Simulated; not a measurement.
# CH5AlOSi, SMILES [AlH2][CH]1O[SiH2]1: a rigid scan of one bond length

Program: the Python package of the program (0.2.0).

Input file `ch5alosi.xyz`:
```text
9

Al   -1.05910    1.27000    0.18130
C     0.62500    0.34150    0.26080
O     1.01830   -0.03230   -0.99900
Si    0.59020   -1.44770   -0.10100
H    -1.81510    1.53540   -1.26030
H    -1.80720    1.84230    1.50920
H     1.50890    0.66860    0.89690
H    -0.66880   -1.95050   -0.74210
H     1.69630   -2.27360    0.23710
```

Typed at the interpreter:
```pycon
>>> import warnings
>>> import dft as az
>>> import numpy as np
>>> warnings.simplefilter("ignore", az.DeckWarning)
>>> system = az.Crystal.molecule_from_extxyz("ch5alosi.xyz")
>>> symbols = [site.symbol for site in system.cartesian_sites]
>>> start = np.array([site.position_ang for site in system.cartesian_sites])
>>> axis = (start[0] - start[1]) / np.linalg.norm(start[0] - start[1])
>>> moving = [0, 4, 5]
>>> lengths, energies = [1.694, 1.771, 1.848, 1.925, 2.002, 2.079, 2.156, 2.271], []
>>> for length in lengths:
...     xyz = start.copy()
...     xyz[moving] += (length - np.linalg.norm(start[0] - start[1])) * axis
...     point = az.Crystal.molecule()
...     for symbol, place in zip(symbols, xyz):
...         point = point.atom(symbol, place.tolist())
...     model = (
...         point.calculation()
...         .basis(gaussian="def2-SVP")
...         .functional("HF")
...     )
...     summary = model.run(threads=1).report
...     energies.append(summary["free_energy_ev"])
...     print(f"r = {length:6.3f} A  E = {energies[-1]:.5f} eV  <S^2> = {abs(summary['mean_field']['state']['spin_squared']):.3f}")
...
r =  1.694 A  E = -17581.97564 eV  <S^2> = 0.000
r =  1.771 A  E = -17582.45163 eV  <S^2> = 0.000
r =  1.848 A  E = -17582.72081 eV  <S^2> = 0.000
r =  1.925 A  E = -17582.83770 eV  <S^2> = 0.000
r =  2.002 A  E = -17582.84309 eV  <S^2> = 0.000
r =  2.079 A  E = -17582.76748 eV  <S^2> = 0.000
r =  2.156 A  E = -17582.63359 eV  <S^2> = 0.000
r =  2.271 A  E = -17582.36084 eV  <S^2> = 0.000
>>> # quartic fit about the minimum
>>> fit = np.polynomial.Polynomial.fit(lengths, np.array(energies) - min(energies), 4).convert()
>>> roots = [r.real for r in fit.deriv().roots() if abs(r.imag) < 1e-9 and fit.deriv(2)(r.real) > 0]
>>> r_e = min(roots, key=lambda r: abs(r - lengths[int(np.argmin(energies))]))
>>> print(f"minimum of the fit at {r_e:.4f} A, force constant {fit.deriv(2)(r_e):.2f} eV/A^2")
minimum of the fit at 1.9659 A, force constant 15.77 eV/A^2
```

Reading the output:
- Total energies depend on the basis set; only differences at equal settings carry meaning.
- The rest of the molecule is held rigid at a force-field or estimated start geometry, and the basis set is modest; single-reference methods fail as a bond breaks.
- Hartree-Fock leaves correlation out, so bond, atomisation and ionisation energies come out well too low.
- The orbitals are restricted, so S² is zero by construction.
- The whole script took 7.1 s on 1 thread of Arm Neoverse V1, with other jobs on the host, peak memory 0.22 GiB.
